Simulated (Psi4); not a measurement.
# SiNH2F2 (SMILES [NH][SiH](F)F): UPBE0/def2-SVPD

Aim: the energy change on altering one bond length of SiNH2F2 at UPBE0/def2-SVPD, from 2 runs. 

Program for the calculation: Psi4 1.11.

2 further runs of the same task are left out: 2 set aside as unsound or not needed.

### Step 1. The molecule

SiNH2F2 has 6 atoms, charge 0, and is taken as a doublet. As SMILES, `[NH][SiH](F)F`. The coordinates come from a PBE0-D4/def2-TZVP relaxation. This is one conformer, not always the lowest.

Bond lengths: N1–Si2 1.727 Å, Si2–F3 1.580 Å, Si2–F4 1.587 Å, N1–H5 1.021 Å, Si2–H6 1.473 Å. Angles: N1–Si2–F3 107.9°, N1–Si2–F4 114.0°, F3–Si2–F4 106.4°, N1–Si2–H6 109.2°, F3–Si2–H6 109.9°, F4–Si2–H6 109.3°, Si2–N1–H5 116.5°.

### Step 2. Energy and gradient at UPBE0/def2-SVPD

input.in

```
memory 1600 MB

molecule mol {
  0 2
  N     -0.025400     1.001700    -0.903700
  Si     0.188000    -0.244900     0.273000
  F      1.578700    -0.941400    -0.004700
  F     -0.908600    -1.390200     0.207400
  H     -0.977800     1.156700    -1.236500
  H      0.187200     0.354100     1.618300
  symmetry c1
}

set basis def2-SVPD
set reference uks
set puream true
set e_convergence 1e-09
set d_convergence 1e-08
set scf_type pk
set dft_radial_points 99
set dft_spherical_points 590
set maxiter 200

e = gradient('pbe0')
print_variables()
```

Command:

```console
$ psi4 input.in input.out -n 1
```

input.out:

```text
[...]
  Running in c1 symmetry.
[...]
  Nuclear repulsion =  175.745953143268252
[...]
  Multiplicity = 2
[...]
  Nalpha       = 21
  Nbeta        = 20
[...]
    Number of basis functions: 106
[...]
   @UKS iter   1:  -544.38423163803463   -4.21714e-01   6.12592e-03 DIIS/ADIIS
[...]
   @UKS iter  16:  -544.55654932781749   -1.25056e-12   6.81186e-09 DIIS
[...]
   @S^2 Observed:                7.535146350E-01
[...]
    Orbital Energies [Eh]
    ---------------------
    Alpha Occupied:
       1A    -66.351929     2A    -24.795404     3A    -24.793226
       4A    -14.445707     5A     -5.429026     6A     -3.769320
       7A     -3.767283     8A     -3.764902     9A     -1.237553
      10A     -1.216688    11A     -0.891796    12A     -0.606480
      13A     -0.537072    14A     -0.521386    15A     -0.512658
      16A     -0.479432    17A     -0.467658    18A     -0.455269
      19A     -0.414347    20A     -0.368642    21A     -0.348493
    Alpha Virtual:
      22A      0.017260    23A      0.032759    24A      0.042003
      25A      0.065473    26A      0.099807    27A      0.117044
[...]
  @UKS Final Energy:  -544.55654932781749
   => Energetics <=
    Nuclear Repulsion Energy =            175.7459531432682525
    One-Electron Energy =               -1104.3177468773365035
    Two-Electron Energy =                 421.2209783575891038
    DFT Exchange-Correlation Energy =     -37.2057339513382956
    Empirical Dispersion Energy =           0.0000000000000000
    VV10 Nonlocal Energy =                  0.0000000000000000
    Total Energy =                       -544.5565493278174927
[...]
 Multipole Moments:
 ------------------------------------------------------------------------------------
     Multipole            Electronic (a.u.)      Nuclear  (a.u.)        Total (a.u.)
 ------------------------------------------------------------------------------------
 L = 1.  Multiply by 2.5417464519 to convert [e a0] to [Debye]
 Dipole X            :          0.7685144           -1.3705963           -0.6020819
 Dipole Y            :         -3.1741909            3.6106995            0.4365087
 Dipole Z            :         -0.0389372            0.1753524            0.1364152
 Magnitude           :                                                    0.7560764
[...]
  -Total Gradient:
     Atom            X                  Y                   Z
    ------   -----------------  -----------------  -----------------
       1       -0.001193463151    -0.003821772394     0.003467316460
       2        0.004268894439    -0.025934773058    -0.008448873225
       3       -0.023848528054     0.012336780676     0.004565249568
       4        0.018133856425     0.019429257005     0.000996352174
       5        0.002724557202    -0.001317028656     0.001569916411
       6        0.000001532333    -0.000664774857    -0.002171580685
[...]
```

It took 30 s on 1 thread of Intel Xeon 6975P-C (Granite Rapids), shared host; peak memory 0.6 GiB.

### Step 3. The distorted shape: a single-point energy at UPBE0/def2-SVPD

f2h2nsi_ase.py

```python
import numpy as np
from ase.calculators.psi4 import Psi4
from ase import Atoms

mol = Atoms(['N', 'Si', 'F', 'F', 'H', 'H'], positions=[
    [-0.442567, 1.210628, -0.820399],
    [-0.229167, -0.035972, 0.356301],
    [1.578700, -0.941400, -0.004700],
    [-1.325767, -1.181272, 0.290701],
    [-1.394967, 1.365628, -1.153199],
    [-0.229967, 0.563028, 1.701601],
])
calc = Psi4(atoms=mol, method='pbe0', basis='def2-SVPD', memory='1600MB', num_threads=1, charge=0, multiplicity=2, label='psi4-calc', reference='uks')
calc.psi4.set_options({'puream': True, 'e_convergence': 1e-09, 'd_convergence': 1e-08, 'scf_type': 'pk', 'dft_radial_points': 99, 'dft_spherical_points': 590, 'maxiter': 200})
mol.calc = calc

print(f'energy: {mol.get_potential_energy():.6f} eV')
```

Command:

```console
$ python f2h2nsi_ase.py
```

psi4-calc.dat:

```text
[...]
  Running in c1 symmetry.
[...]
  Nuclear repulsion =  161.757783577090095
[...]
  Multiplicity = 2
[...]
  Nalpha       = 21
  Nbeta        = 20
[...]
    Number of basis functions: 106
[...]
   @UKS iter   1:  -544.30565635774519   -6.37131e-01   6.41961e-03 DIIS/ADIIS
[...]
   @UKS iter  16:  -544.49831307199941   -6.59384e-12   5.90890e-09 DIIS
[...]
   @S^2 Observed:                7.537351307E-01
[...]
    Orbital Energies [Eh]
    ---------------------
    Alpha Occupied:
       1A    -66.393946     2A    -24.821178     3A    -24.736355
       4A    -14.469194     5A     -5.465545     6A     -3.805749
       7A     -3.803923     8A     -3.801503     9A     -1.251212
      10A     -1.105661    11A     -0.913632    12A     -0.614169
      13A     -0.543341    14A     -0.518033    15A     -0.508426
      16A     -0.456515    17A     -0.429262    18A     -0.385062
      19A     -0.382578    20A     -0.379593    21A     -0.367570
    Alpha Virtual:
      22A     -0.043468    23A      0.002460    24A      0.016833
      25A      0.046397    26A      0.079591    27A      0.100616
[...]
  @UKS Final Energy:  -544.49831307199941
   => Energetics <=
    Nuclear Repulsion Energy =            161.7577835770900947
    One-Electron Energy =               -1076.3648005763909623
    Two-Electron Energy =                 407.2076061720117082
    DFT Exchange-Correlation Energy =     -37.0989022447102172
    Empirical Dispersion Energy =           0.0000000000000000
    VV10 Nonlocal Energy =                  0.0000000000000000
    Total Energy =                       -544.4983130719994051
[...]
 Multipole Moments:
 ------------------------------------------------------------------------------------
     Multipole            Electronic (a.u.)      Nuclear  (a.u.)        Total (a.u.)
 ------------------------------------------------------------------------------------
 L = 1.  Multiply by 2.5417464519 to convert [e a0] to [Debye]
 Dipole X            :          0.4070845           -1.7648215           -1.3577370
 Dipole Y            :         -2.9574573            3.8081377            0.8506804
 Dipole Z            :          0.0201383            0.2540723            0.2742106
 Magnitude           :                                                    1.6255148
[...]
```

The script printed:

```text
energy: -14816.553787 eV
```

Run time: 26 s. Hardware: 1 thread of Intel Xeon 6975P-C (Granite Rapids), shared host; peak memory 0.65 GiB.

### Step 4. Summary of results

At UPBE0/def2-SVPD:

| quantity | value |
| --- | --- |
| first shape: total energy | -544.55655 Eh |
| first shape: dipole moment | 1.92 D |
| first shape: HOMO energy (highest over α and β) | -8.91 eV |
| first shape: LUMO energy (lowest over α and β) | -4.30 eV |
| first shape: ⟨S²⟩ | 0.754 |
| first shape: largest force on an atom | 1.420 eV/Å |
| distorted shape: total energy | -544.49831 Eh |
| distorted shape: dipole moment | 4.13 D |
| distorted shape: HOMO energy (highest over α and β) | -9.45 eV |
| distorted shape: LUMO energy (lowest over α and β) | -4.92 eV |
| distorted shape: ⟨S²⟩ | 0.754 |
| energy change with the Si2–F3 bond stretched from 1.580 to 2.054 Å | 1.585 eV |

In words: With the Si2–F3 bond stretched from 1.580 to 2.054 Å the energy rises by 1.58 eV (37 kcal/mol). The first shape isn't relaxed at this level, so the change isn't measured from a minimum. The largest force (first shape) is 1.42 eV/Å: the shape isn't a stationary point for this species at this level.
